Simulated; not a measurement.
Task: a ladder of methods at one geometry of BF₃H₃P, SMILES F[B-](F)(F)[PH3+], with the program's Python interface. Give the script and its output. Settings (for the species named): PBE, def2-SVP basis, multiplicity 1. The script varies functional: pbe, b3lyp, blyp, hf, r2scan.

```yaml
atoms:
  - { symbol: F, position_ang: [1.0637, -1.0720, 1.3579] }
  - { symbol: B, position_ang: [0.4118, -0.8484, 0.0334] }
  - { symbol: F, position_ang: [-0.5976, -1.8917, -0.2137] }
  - { symbol: F, position_ang: [1.5239, -0.9022, -0.9887] }
  - { symbol: P, position_ang: [-0.4341, 0.8365, -0.0593] }
  - { symbol: H, position_ang: [-1.4377, 0.9243, 0.9443] }
  - { symbol: H, position_ang: [0.5403, 1.8601, 0.1890] }
  - { symbol: H, position_ang: [-0.9781, 1.0362, -1.3187] }
```

The script, `bf3h3p_methods.py`:
```python
from pathlib import Path

import dft
import numpy as np


def main() -> None:
    mol = (
        dft.Crystal.molecule()
        .atom('F', (1.0637, -1.072, 1.3579))
        .atom('B', (0.4118, -0.8484, 0.0334))
        .atom('F', (-0.5976, -1.8917, -0.2137))
        .atom('F', (1.5239, -0.9022, -0.9887))
        .atom('P', (-0.4341, 0.8365, -0.0593))
        .atom('H', (-1.4377, 0.9243, 0.9443))
        .atom('H', (0.5403, 1.8601, 0.189))
        .atom('H', (-0.9781, 1.0362, -1.3187))
    )

    calc = mol.calculation().basis(gaussian='def2-SVP')

    print('functional    E (Ha)        dipole (D)   HOMO (eV)  LUMO (eV)')
    for name in ['pbe', 'b3lyp', 'blyp', 'hf', 'r2scan']:
        data = calc.functional(name).forces().orbitals().run(runs_dir='runs').report
        lines = Path(data['orbitals_path']).read_text().splitlines()
        field_of = lambda key: [line.split('=')[1].strip() for line in lines if line.startswith(key)]
        orbitals = [(27.211386 * float(e), s, float(n)) for e, s, n in zip(field_of('Ene='), field_of('Spin='), field_of('Occup='))]
        homo = max(e for e, _, n in orbitals if n > 0.5)
        lumo = min(e for e, _, n in orbitals if n < 0.5)
        dipole = 4.803205 * np.linalg.norm(data['charge_distribution']['dipole_moment_e_ang'])
        print(f'{name:10s} {data["free_energy_ev"] / 27.211386246:14.6f} {dipole:9.3f} {homo:11.3f} {lumo:10.3f}')


if __name__ == '__main__':
    main()
```

Output of `python bf3h3p_methods.py`:
```text
functional    E (Ha)        dipole (D)   HOMO (eV)  LUMO (eV)
pbe           -666.813592     7.571      -7.243     -1.531
b3lyp         -667.320618     7.960      -9.026     -0.953
blyp          -667.251474     7.589      -7.108     -1.491
hf            -665.236860     8.764     -13.806      2.620
r2scan        -667.130207     7.855      -7.841     -1.171
```

These settings explore the input space; basis and method may be short of convergence. The geometry is a force-field or estimated start, not a minimum of this method, and the basis set is short of its limit. A lower total doesn't mark the better method: functionals have no common bound, and MP2 and coupled cluster aren't variational. b3lyp holds the VWN-RPA fit, as in Gaussian; the form of ORCA and Turbomole is b3lyp5. Levels such as HOMO and LUMO are orbital energies: with these approximate functionals they aren't the ionisation energy and electron affinity, and their gap isn't the fundamental gap. Run time: 14 s on 1 thread of Arm Neoverse V1, with other jobs on the host, peak memory 0.23 GiB.

(Lines on the test bed's own set-up are left out of the output.)
